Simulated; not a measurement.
# Ba2Cd: the cost of one run

Method: DFT PBE, scalar-relativistic, plane waves, PAW.

1 further run of the same task is left out (set aside as unsound or not needed).

## (1) The system as given

The structure is tetragonal, space group I4/mmm (No. 139). The conventional cell has a = 4.272 Å, b = 4.272 Å, c = 15.200 Å, α = 90.00°, β = 90.00°, γ = 90.00°. Ba (site symmetry 4mm) is surrounded by 4 Cd at 3.61 Å and 1 Ba at 3.95 Å. Cd (site symmetry 4/mmm) is surrounded by 8 Ba at 3.61 Å.

Structure file:

```cif
data_structure
_symmetry_space_group_name_H-M 'I4/mmm'
_symmetry_Int_Tables_number 139
_cell_length_a 4.2720
_cell_length_b 4.2720
_cell_length_c 15.2000
_cell_angle_alpha 90.000
_cell_angle_beta 90.000
_cell_angle_gamma 90.000
_cell_volume 277.40
loop_
_atom_site_label
_atom_site_type_symbol
_atom_site_symmetry_multiplicity
_atom_site_Wyckoff_symbol
_atom_site_fract_x
_atom_site_fract_y
_atom_site_fract_z
_atom_site_occupancy
Ba1 Ba 4 e 0.00000 0.00000 0.37000 1
Cd1 Cd 2 a 0.00000 0.00000 0.00000 1
```

The structure comes from the Crystallography Open Database.

## (2) A change within a subgroup

Against the listed cell: strain xx, yy, zz, yz, xz, xy = -1.4, -1.4, +3.8, +2.9, +2.9, -6.0 %; atoms moved by 0.25 Å root mean square, at most 0.31 Å.

The input, input.yaml:

```yaml
crystal:
  lattice:
    - [-2.0095672, 2.4576632, 7.888648]
    - [2.4576632, -2.0095672, 7.888648]
    - [1.7532472, 1.7532472, -7.76270944]
  atoms:
    - { symbol: Ba, position: [0.4245177248, 0.4245177248, 0.0951516739] }
    - { symbol: Ba, position: [0.5754822752, 0.5754822752, -0.0951516739] }
    - { symbol: Cd, position: [0.0, 0.0, 0.0] }
basis:
  ecutwfc: 420
kpoints:
  mp_grid: { grid: [10, 10, 14] }
hamiltonian:
  xc: pbe
scf:
  occupations: { method: gaussian, width: 0.1 }
output:
  forces: true
  stress: true
  eigenvalues: true
```

Q: Estimate wall time and peak memory on 1 thread of an Arm CPU, shared host.

About 58 s, with a peak of 1.1 GiB.
